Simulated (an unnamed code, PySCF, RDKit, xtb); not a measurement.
# Which structure has the formula C2H5BrSn?

Only the formula C2H5BrSn is given. Aim: find the structure of lowest free energy at 600 K, then its properties.

The funnel: GFN2-xTB relaxations, single points with a density functional, relaxations at PBE0-D3(BJ)/def2-SVP, harmonic vibrations, and a last energy at a higher level. All values are calculated.

6 further runs of the same task are left out: 6 set aside as unsound or not needed.

### Step 1. Candidates

All bonding patterns within simple valence rules are listed by program: one Lewis structure each, at most two rings and one unusual centre or charged pair. O–O, O–halogen and N–halogen bonds and N–N–N chains are not drawn. That gives 38 candidates.

c038 C[CH2][Sn][Br]; c055 C[C@H](Br)[SnH]; c116 [CH][SnH2][CH2]Br; c123 [CH2]=[Sn@H-]([CH2+])[Br]; c184 [CH3][Sn][CH2]Br (triplet); c190 [CH2]=[Sn]([CH3])[Br]; c229 Br[C][CH2][SnH3] (triplet); c247 BrC[C][SnH3]; c304 Br/C=[CH]\[SnH3]; c319 [CH][C@H](Br)[SnH3] (triplet); c351 C/[CH]=[SnH]\[Br]; c375 [CH3][SnH2][C]Br (triplet); c376 [CH][C@H](Br)[SnH3]; c383 BrC[CH2][SnH] (triplet); c395 C=[C](Br)[SnH3]; c397 BrC[CH]=[SnH2]; c475 BrC[CH2][SnH]; c507 Br/C=[CH]/[SnH3]; c516 [CH3]/[SnH]=[CH]/Br; c531 [CH3][Sn][CH2]Br; c533 [CH][CH2][SnH2][Br]; c536 BrC[C][SnH3] (triplet); c546 C/[CH]=[SnH]/[Br]; c557 Br[C@@H]1[CH2][SnH2]1; c566 [CH][SnH2][CH2]Br (triplet); c587 [CH][CH2][SnH2][Br] (triplet); c613 C[C][SnH2][Br]; c679 [CH2]=[SnH][CH2]Br; c689 [CH3][SnH2][C]Br; c698 [Br][SnH]1[CH2][CH2]1; c762 C[C](Br)=[SnH2]; c767 [CH3]/[SnH]=[CH]\Br; c810 [CH+]=[Sn@H-]([CH3])[Br]; c847 C[C][SnH2][Br] (triplet); c851 Br[C][CH2][SnH3]; c927 C[CH2][Sn][Br] (triplet); c932 C=[CH][SnH2][Br]; c942 C[C@H](Br)[SnH] (triplet).

Candidates are built by distance geometry, with a force field where one applies, in up to four conformers (letters a to d). 10 starts with atoms placed at random are added, to find patterns that the rules miss.

### Step 2. Search with GFN2-xTB

All 73 starts are relaxed the same way. One of them, c767a (enumerated, embedded by distance geometry and UFF), in full:

The input, start.xyz:

```xyz
9
c767a
C     -1.457728     1.504294    -1.952960
C     -1.506026    -1.800802    -0.742776
Br    -1.550204    -2.404023    -2.534264
Sn    -1.462377     0.102778    -0.361188
H     -0.554304     1.297084    -2.571577
H     -2.295083     1.366245    -2.559350
H     -1.375617     2.529957    -1.528251
H     -1.393615     0.677727     1.347017
H     -1.449294    -2.471419     0.042298
```

On the command line:

```bash
$ xtb start.xyz --gfn 2 --opt
```

Log, cut to the lines that bear on the results:

```text
* xtb version 6.7.1
[...]
          :  # basis functions                  33          :
[...]
          :  # electrons                        24          :
[...]
          :  Hamiltonian                  GFN2-xTB          :
[...]
          :  net charge                          0          :
          :  unpaired electrons                  0          :
[...]
   *** convergence criteria satisfied after 17 iterations ***
[...]
   *** GEOMETRY OPTIMIZATION CONVERGED AFTER 40 ITERATIONS ***
[...]
   *** convergence criteria satisfied after 3 iterations ***
[...]
         ::                     SUMMARY                     ::
         :::::::::::::::::::::::::::::::::::::::::::::::::::::
         :: total energy             -12.918977215656 Eh    ::
         :: gradient norm              0.000366918978 Eh/a0 ::
         :: HOMO-LUMO gap              1.400493772972 eV    ::
         ::.................................................::
         :: SCC energy               -13.008372790924 Eh    ::
         :: -> isotropic ES            0.004344851965 Eh    ::
         :: -> anisotropic ES          0.000671042839 Eh    ::
         :: -> anisotropic XC          0.004897717055 Eh    ::
         :: -> dispersion             -0.005888815836 Eh    ::
         :: repulsion energy           0.089395575268 Eh    ::
         :: add. restraining           0.000000000000 Eh    ::
         :: total charge              -0.000000000000 e     ::
         :::::::::::::::::::::::::::::::::::::::::::::::::::::
[...]
        12        2.0000           -0.3879936             -10.5578 (HOMO)
        13                         -0.3365264              -9.1573 (LUMO)
[...]
     #   Z          covCN         q      C6AA      α(0)
     1   6 C        3.639    -0.142    23.639     6.993
     2   6 C        2.728    -0.048    29.177     8.843
     3  35 Br       1.054    -0.118   188.283    22.124
     4  50 Sn       2.795     0.107   395.357    39.302
     5   1 H        0.925     0.058     2.221     2.330
     6   1 H        0.926     0.065     2.141     2.288
     7   1 H        0.925     0.051     2.304     2.373
     8   1 H        0.914    -0.027     3.580     2.960
     9   1 H        0.929     0.054     2.271     2.356
[...]
     #   Z sym  total        # sym  WBO       # sym  WBO       # sym  WBO
 ---------------------------------------------------------------------------
     1   6 C    3.990 --     7 H    0.977     5 H    0.971     6 H    0.963
                             4 Sn   0.791     2 C    0.173
     2   6 C    3.627 --     3 Br   1.253     4 Sn   1.090     9 H    0.981
                             1 C    0.173     8 H    0.118
     3  35 Br   1.385 --     2 C    1.253
     4  50 Sn   2.749 --     2 C    1.090     1 C    0.791     8 H    0.775
     5   1 H    0.997 --     1 C    0.971
     6   1 H    0.996 --     1 C    0.963
     7   1 H    0.997 --     1 C    0.977
     8   1 H    0.999 --     4 Sn   0.775     2 C    0.118
     9   1 H    0.997 --     2 C    0.981
 ---------------------------------------------------------------------------
[...]
molecular dipole:
                 x           y           z       tot (Debye)
 q only:        0.153       0.623       0.279
   full:        0.450       0.178      -0.013       1.230
molecular quadrupole (traceless):
[...]
          | TOTAL ENERGY              -12.918977215656 Eh   |
          | GRADIENT NORM               0.000366918978 Eh/α |
          | HOMO-LUMO GAP               1.400493772972 eV   |
           -------------------------------------------------
[...]
```

### Step 3. Distinct minima at GFN2-xTB

72 of the 73 relaxations converged; 12 ended on a minimum already found. 60 distinct structures remain, the lowest 22 here:

```tsv
label	start	SMILES after	spin	energy (kcal/mol)	note
c038b	drawn	C[CH2][Sn][Br]	singlet	0.0	
c038a	drawn	C[CH2][Sn][Br]	singlet	0.1	
c123a	drawn	[Br][SnH].[CH2][CH2] ‡	singlet	13.8	fell apart
c475b	drawn and random	[CH2]1[CH2][SnH][Br]1 ‡	singlet	40.5	bonds changed
c055a	drawn	C[C@H](Br)[SnH]	singlet	49.4	
c475a	drawn	BrC[CH2][SnH]	singlet	49.5	
c531a	drawn	[CH3][Sn]1[CH2][Br]1 ‡	singlet	52.3	bonds changed
c531b	drawn	[CH3][Sn][CH2]Br	singlet	58.4	
c533b	drawn	C=[CH][SnH2][Br]	singlet	59.3	bonds changed
c533a	drawn	C=[CH][SnH2][Br]	singlet	59.6	bonds changed
c932a	drawn	C=[CH][SnH2][Br]	singlet	59.9	
c557a	drawn	[CH2][CH][Br].[SnH2] ‡	singlet	63.3	fell apart
c927a	drawn	C[CH2][Sn][Br]	triplet	64.0	
c927b	drawn	C[CH2][Sn][Br]	triplet	64.6	
c999	random	[CH2][CH][SnH][BrH] ‡	singlet	68.5	
c629	random	[CH2][CH][SnH][BrH] ‡	singlet	68.6	
c190b	drawn	[CH2]=[Sn]([CH3])[Br]	singlet	69.5	
c190a	drawn	[CH2]=[Sn]([CH3])[Br]	singlet	69.7	
c759	random	[CH2][C]1[Br][SnH]1.[H][H] ‡	singlet	84.5	fell apart
c376a	drawn	C#C.[Br][SnH3]	singlet	87.5	fell apart
c762a	drawn	[CH3][C]([Br])[SnH2] ‡	singlet	88.3	
c304a	drawn	Br/C=[CH]\[SnH3]	singlet	89.0
```

‡ marks the bonded skeleton alone, with all bonds drawn single: no Lewis structure was assigned that passes a check against the bond lengths.

GFN2-xTB has no spin polarisation, so it can't rank spin states and is rough for open shells.

### Step 4. Screening with a density functional

A choice of the minima (the low ones first, few conformers of a pattern, up to a cap) and the lowest that fell apart get a single point at r2SCAN-D4/def2-SVP on the tight-binding geometry, and one at HF/STO-3G for comparison. The lowest singlets are also tried as triplets at the same geometry (label ending in t). The first, c038b:

The input, input.yaml:

```yaml
crystal:
  periodic: [false, false, false]
  atoms:
    - {symbol: C, position_ang: [-0.971293, 1.251841, -1.523717]}
    - {symbol: C, position_ang: [-1.744205, 0.008917, -1.072147]}
    - {symbol: Br, position_ang: [-2.627877, -3.306239, -0.332992]}
    - {symbol: Sn, position_ang: [-0.703008, -2.013129, -1.313766]}
    - {symbol: H, position_ang: [-0.725405, 1.200700, -2.584069]}
    - {symbol: H, position_ang: [-1.564881, 2.152105, -1.364448]}
    - {symbol: H, position_ang: [-0.043072, 1.364187, -0.964091]}
    - {symbol: H, position_ang: [-2.018809, 0.132292, -0.014751]}
    - {symbol: H, position_ang: [-2.698081, -0.027692, -1.617761]}
basis:
  gaussian: {orbitals: def2-SVP}
hamiltonian: {xc: r2scan, dispersion: d4}
scf: {lower_state_search: off}
```

On the command line:

```bash
$ dft run input.yaml --threads 2 --pin off --max-ram 4350MiB --events-out events.jsonl --progress --plain --runs-dir runs
```

Log, cut to the lines that bear on the results:

```text
Warning: RAYON_NUM_THREADS=2 ignored (pool sized by the plan → 2); use --threads N
Functional definition: r2SCAN
  name "r2SCAN"
[...]
1242 factors; their error is unknown
[...]
mean field -78025.01945399 eV, -2867.3665776765 hartree, gradient 6.6e-6 eV, S^2 0.000000; 0 other end points of the search recorded, 0 dependent functions left out
reference -78025.01946397 eV, -2867.3665780431 hartree; 37, 37 occupied and 74, 74 virtual orbitals, 1242 factors
Total energy: -78025.06863037 eV, -2867.3683848751 hartree
Checks for a lower state left out: stability, starts, cluster_reference, orbital_swaps, neighbouring_geometries, increment
```

Run time: 1.6 s. Hardware: 2 threads of Intel Xeon Platinum 8375C at 2.90GHz (Ice Lake), shared host.

Relative energies in kcal/mol, each column from its lowest structure that stays in one piece:

```tsv
label	SMILES	spin	GFN2-xTB	HF/STO-3G	r2SCAN-D4/def2-SVP
c038a	C[CH2][Sn][Br]	singlet	0.1	0.3	0.0
c038b	C[CH2][Sn][Br]	singlet	0.0	0.0	0.2
c123a	[Br][SnH].[CH2][CH2] ‡	singlet	13.8	58.9	22.5
c038at	C[CH2][Sn][Br]	triplet	–	–	36.5
c475b	[CH2]1[CH2][SnH][Br]1 ‡	singlet	40.5	49.9	44.2
c055a	C[C@H](Br)[SnH]	singlet	49.4	65.7	52.1
c475bt	[CH2]1[CH2][SnH][Br]1 ‡	triplet	–	–	99.9
```

‡ marks the bonded skeleton alone, with all bonds drawn single: no Lewis structure was assigned that passes a check against the bond lengths.

### Step 5. Third filter: density-functional geometries

3 candidates are relaxed at PBE0-D3(BJ)/def2-SVP (chosen among the lowest in one piece, with other spins of them). The first, c038a:

The input, input.yaml:

```yaml
crystal:
  periodic: [false, false, false]
  atoms:
    - symbol: C
      position_ang: [0.467789, -2.038549, 0.620130]
    - symbol: C
      position_ang: [1.190495, -1.286186, 1.742427]
    - symbol: Br
      position_ang: [0.242377, 1.754750, 0.137168]
    - symbol: Sn
      position_ang: [0.239729, 0.685199, 2.418890]
    - symbol: H
      position_ang: [0.406233, -1.426018, -0.278424]
    - symbol: H
      position_ang: [-0.545882, -2.309298, 0.916802]
    - symbol: H
      position_ang: [0.997344, -2.956492, 0.365338]
    - symbol: H
      position_ang: [1.295133, -1.959083, 2.602771]
    - symbol: H
      position_ang: [2.214718, -1.068204, 1.406725]
basis:
  gaussian: {orbitals: def2-SVP}
hamiltonian: {xc: pbe0, dispersion: d3bj}
scf: {lower_state_search: off}
relax: {f_tol: 0.003}
```

On the command line:

```bash
$ dft run input.yaml --threads 2 --pin off --max-ram 4350MiB --events-out events.jsonl --progress --plain --runs-dir runs
```

Log, cut to the lines that bear on the results:

```text
Warning: RAYON_NUM_THREADS=2 ignored (pool sized by the plan → 2); use --threads N
[...]
Functional definition: PBE0
  name "PBE0"
[...]
1306 factors; integrals over basis functions are off by at most 3.5e-4 eV
[...]
mean field -78013.89931381 eV, -2866.9579200624 hartree, gradient 1.7e-6 eV, S^2 0.000000; 0 other end points of the search recorded, 0 dependent functions left out
[...]
reference -78013.89934016 eV, -2866.9579210306 hartree; 37, 37 occupied and 74, 74 virtual orbitals, 1306 factors
relax step   1: F+E_penalty+E_count = -78014.10872098 eV  Δ(F+E_penalty+E_count) = +0.000e0 eV  max|allowed force component| = 8.121e-1 eV/Å  Δτ_max = 0.0000 Å  (16 SCF iters, accepted)
[...]
relax step   6: F+E_penalty+E_count = -78014.18011425 eV  Δ(F+E_penalty+E_count) = -4.721e-4 eV  max|allowed force component| = 2.489e-2 eV/Å  Δτ_max = 0.0272 Å  (22 SCF iters, accepted)
[...]
Atom 0 at     0.489195    -1.982094     0.599926 Å, force     0.001421     0.000905     0.001577 eV/Å
Atom 1 at     1.195227    -1.306887     1.766004 Å, force    -0.001837    -0.001333    -0.002608 eV/Å
Atom 2 at    -0.008062     1.563735     0.077110 Å, force     0.000343    -0.000749     0.001440 eV/Å
Atom 3 at     0.478377     0.679105     2.423668 Å, force    -0.000018     0.000597    -0.001163 eV/Å
Atom 4 at     0.480965    -1.336429    -0.291315 Å, force    -0.000313    -0.000310     0.000491 eV/Å
Atom 5 at    -0.560972    -2.217099     0.836971 Å, force     0.001096     0.000411     0.000478 eV/Å
Atom 6 at     0.976757    -2.931776     0.322191 Å, force     0.000170     0.000534     0.000152 eV/Å
Atom 7 at     1.193666    -1.943354     2.669228 Å, force    -0.000003     0.000550    -0.000899 eV/Å
Atom 8 at     2.262783    -1.129081     1.528044 Å, force    -0.000859    -0.000603     0.000532 eV/Å
Dipole moment:     0.149126    -0.300096     0.491766 e Å
Checks for a lower state left out: stability, starts, cluster_reference, orbital_swaps, neighbouring_geometries, increment
```

Wall time 55 s (2 threads of Intel Xeon Platinum 8375C at 2.90GHz (Ice Lake), shared host).

Energy change by step (eV): 0.0000, -0.0424, -0.0690, -0.0688, -0.0709, -0.0714, -0.0715, -0.0717, -0.0722, -0.0724, -0.0725, -0.0724, -0.0726, -0.0726, -0.0726, -0.0726, -0.0727, -0.0727, -0.0727, -0.0727, -0.0728, -0.0728.

After the run. Bond lengths: C1–C2 1.521 Å, C2–Sn4 2.211 Å, Br3–Sn4 2.555 Å, C1–H5 1.101 Å, C1–H6 1.102 Å, C1–H7 1.103 Å, C2–H8 1.105 Å, C2–H9 1.108 Å. Some angles: C1–C2–Sn4 118.4°, C2–Sn4–Br3 95.7°, C1–C2–H8 111.7°, C1–C2–H9 110.7°, Sn4–C2–H8 105.9°, Sn4–C2–H9 103.4°, C2–C1–H5 111.3°, C2–C1–H6 111.8°, C2–C1–H7 111.7°, H8–C2–H9 105.6°.

### Step 6. Ranking at PBE0-D3(BJ)/def2-SVP

```tsv
label	spin	r2SCAN-D4/def2-SVP (kcal/mol)	PBE0-D3(BJ)/def2-SVP, relaxed (kcal/mol)	time
c038a	singlet	0.0	0.0	55 s
c038b	singlet	0.2	0.2	22 s
c038at	triplet	36.5	36.0	42 s
```

c038a: Bond lengths: C1–C2 1.521 Å, C2–Sn4 2.211 Å, Br3–Sn4 2.555 Å, C1–H5 1.101 Å, C1–H6 1.102 Å, C1–H7 1.103 Å, C2–H8 1.105 Å, C2–H9 1.108 Å. Some angles: C1–C2–Sn4 118.4°, C2–Sn4–Br3 95.7°, C1–C2–H8 111.7°, C1–C2–H9 110.7°, Sn4–C2–H8 105.9°, Sn4–C2–H9 103.4°, C2–C1–H5 111.3°, C2–C1–H6 111.8°, C2–C1–H7 111.7°, H8–C2–H9 105.6°.

c038b: Bond lengths: C1–C2 1.522 Å, C2–Sn4 2.208 Å, Br3–Sn4 2.552 Å, C1–H5 1.103 Å, C1–H6 1.103 Å, C1–H7 1.103 Å, C2–H8 1.105 Å, C2–H9 1.105 Å. Some angles: C1–C2–Sn4 114.8°, C2–Sn4–Br3 93.5°, C1–C2–H8 112.1°, C1–C2–H9 112.0°, Sn4–C2–H8 106.0°, Sn4–C2–H9 106.0°, C2–C1–H5 112.1°, C2–C1–H6 112.1°, C2–C1–H7 112.1°, H8–C2–H9 105.2°.

c038at: Bond lengths: C1–C2 1.500 Å, C2–Sn4 2.318 Å, Br3–Sn4 2.549 Å, C1–H5 1.100 Å, C1–H6 1.100 Å, C1–H7 1.107 Å, C2–H8 1.098 Å, C2–H9 1.099 Å. Some angles: C1–C2–Sn4 109.9°, C2–Sn4–Br3 105.0°, C1–C2–H8 115.9°, C1–C2–H9 115.4°, Sn4–C2–H8 102.9°, Sn4–C2–H9 99.4°, C2–C1–H5 112.0°, C2–C1–H6 112.2°, C2–C1–H7 109.2°, H8–C2–H9 111.2°.

### Step 7. Are they minima? Harmonic frequencies

The lowest few in one piece go on as finalists. Harmonic vibrations at PBE0-D3(BJ)/def2-SVP test each finalist and give the zero-point energy and the thermal terms. The first, c038a:

The input, input.yaml:

```yaml
crystal:
  periodic: [false, false, false]
  atoms:
    - {symbol: C, position_ang: [0.489195, -1.982094, 0.599926]}
    - {symbol: C, position_ang: [1.195227, -1.306887, 1.766004]}
    - {symbol: Br, position_ang: [-0.008062, 1.563735, 0.077110]}
    - {symbol: Sn, position_ang: [0.478377, 0.679105, 2.423668]}
    - {symbol: H, position_ang: [0.480965, -1.336429, -0.291315]}
    - {symbol: H, position_ang: [-0.560972, -2.217099, 0.836971]}
    - {symbol: H, position_ang: [0.976757, -2.931776, 0.322191]}
    - {symbol: H, position_ang: [1.193666, -1.943354, 2.669228]}
    - {symbol: H, position_ang: [2.262783, -1.129081, 1.528044]}
basis:
  gaussian:
    orbitals: def2-SVP
hamiltonian:
  xc: pbe0
  dispersion: d3bj
scf:
  lower_state_search: off
phonons: {}
```

On the command line:

```bash
$ dft run input.yaml --threads 2 --pin off --max-ram 4350MiB --events-out events.jsonl --progress --plain --runs-dir runs
```

Log, cut to the lines that bear on the results:

```text
Warning: RAYON_NUM_THREADS=2 ignored (pool sized by the plan → 2); use --threads N
Functional definition: PBE0
  name "PBE0"
[...]
1306 factors; integrals over basis functions are off by at most 4.3e-4 eV
[...]
mean field -78013.96832523 eV, -2866.9604561852 hartree, gradient 5.4e-6 eV, S^2 0.000000; 0 other end points of the search recorded, 0 dependent functions left out
[...]
reference -78013.96835142 eV, -2866.9604571476 hartree; 37, 37 occupied and 74, 74 virtual orbitals, 1306 factors
[...]
1306 factors; integrals over basis functions are off by at most 4.3e-4 eV
mean field -78013.96816191 eV, -2866.9604501831 hartree, gradient 2.1e-6 eV, S^2 0.000000; 0 other end points of the search recorded, 0 dependent functions left out
[...]
reference -78013.96818809 eV, -2866.9604511453 hartree; 37, 37 occupied and 74, 74 virtual orbitals, 1306 factors
[...]
Atom 2 at    -0.008062     1.563735     0.077110 Å, force     0.000297    -0.000738     0.001325 eV/Å
Atom 3 at     0.478377     0.679105     2.423668 Å, force     0.000042     0.000543    -0.001041 eV/Å
Atom 4 at     0.480965    -1.336429    -0.291315 Å, force    -0.000238    -0.000324     0.000475 eV/Å
Atom 5 at    -0.560972    -2.217099     0.836971 Å, force     0.001103     0.000408     0.000478 eV/Å
Atom 6 at     0.976757    -2.931776     0.322191 Å, force     0.000212     0.000547     0.000146 eV/Å
Atom 7 at     1.193666    -1.943354     2.669228 Å, force    -0.000026     0.000545    -0.000930 eV/Å
Atom 8 at     2.262783    -1.129081     1.528044 Å, force    -0.000888    -0.000611     0.000530 eV/Å
Dipole moment:     0.149124    -0.300096     0.491767 e Å
Vibrations: 20.17 112.47 190.06 232.78 260.28 438.55 592.91 909.98 953.72 1055.08 1192.56 1236.63 1388.63 1420.66 1469.57 1474.61 3023.44 3043.23 3087.91 3124.35 3151.04 cm⁻¹, zero-point energy 1.759251 eV
Checks for a lower state left out: stability, starts, cluster_reference, orbital_swaps, neighbouring_geometries, increment
```

It took 2.1 min on 2 threads of Intel Xeon Platinum 8375C at 2.90GHz (Ice Lake), shared host.

### Step 8. Zero-point energy and free-energy terms

At 600 K and 1 atm, ideal gas, rigid rotor and harmonic oscillator:

```tsv
label	SMILES	spin	point group	lowest mode (cm⁻¹)	zero-point (kcal/mol)	G − E (kcal/mol)
c038a	C[CH2][Sn][Br]	singlet	C1	20	40.6	-11.4
c038b	C[CH2][Sn][Br]	singlet	Cs	42	40.4	-10.3
c038at	C[CH2][Sn][Br]	triplet	C1	40	40.3	-13.1
```

Chiral structures get −RT ln 2 for their mirror image.

### Step 9. Last filter: a higher level

Single points at CCSD(T)/def2-SVP + MP2/def2-TZVPP - MP2/def2-SVP on the refined geometries decide the order.

c038a, CCSD(T)/def2-SVP:

The input, input.yaml:

```yaml
crystal:
  periodic: [false, false, false]
  atoms:
    - symbol: C
      position_ang: [0.489195, -1.982094, 0.599926]
    - symbol: C
      position_ang: [1.195227, -1.306887, 1.766004]
    - symbol: Br
      position_ang: [-0.008062, 1.563735, 0.077110]
    - symbol: Sn
      position_ang: [0.478377, 0.679105, 2.423668]
    - symbol: H
      position_ang: [0.480965, -1.336429, -0.291315]
    - symbol: H
      position_ang: [-0.560972, -2.217099, 0.836971]
    - symbol: H
      position_ang: [0.976757, -2.931776, 0.322191]
    - symbol: H
      position_ang: [1.193666, -1.943354, 2.669228]
    - symbol: H
      position_ang: [2.262783, -1.129081, 1.528044]
basis:
  gaussian:
    orbitals: def2-SVP
correlation:
  method: ccsd_t
  frozen_orbitals: {Br: 9, C: 1, H: 0, Sn: 4}
```

On the command line:

```bash
$ dft run input.yaml --threads 2 --pin off --max-ram 4350MiB --events-out events.jsonl --progress --plain --runs-dir runs
```

Log, cut to the lines that bear on the results:

```text
Warning: RAYON_NUM_THREADS=2 ignored (pool sized by the plan → 2); use --threads N
Functional definition: HF
  name "HF"
[...]
1203 factors; integrals over basis functions are off by at most 1.1e-3 eV
[...]
mean field -77935.70425884 eV, -2864.0843047945 hartree, gradient 1.8e-6 eV, S^2 0.000000; 0 other end points of the search recorded, 0 dependent functions left out
15 core orbitals not correlated: weight in the atoms' cores, before any rotation towards them, 1.000 or more for the frozen orbitals, at most 0.000 for the correlated occupied ones
reference -77935.70425884 eV, -2864.0843047945 hartree; 22, 22 occupied and 74, 74 virtual orbitals, 1203 factors
second order -16.62786665 eV of doubles, -0.00000000 eV of singles
cycle   1  -17.21954074 eV  change   -5.9e-1 eV  update   9.3e-2
[...]
cycle   9  -17.73561771 eV  change   -4.7e-6 eV  update   2.8e-5
perturbative correction -0.50890404 eV, -0.0187018787 hartree
Total energy: -77953.94878059 eV, -2864.7547786026 hartree
```

It took 12 s on 2 threads of Intel Xeon Platinum 8375C at 2.90GHz (Ice Lake), shared host; peak memory 0.6 GiB.

[end of part 1 of 2]
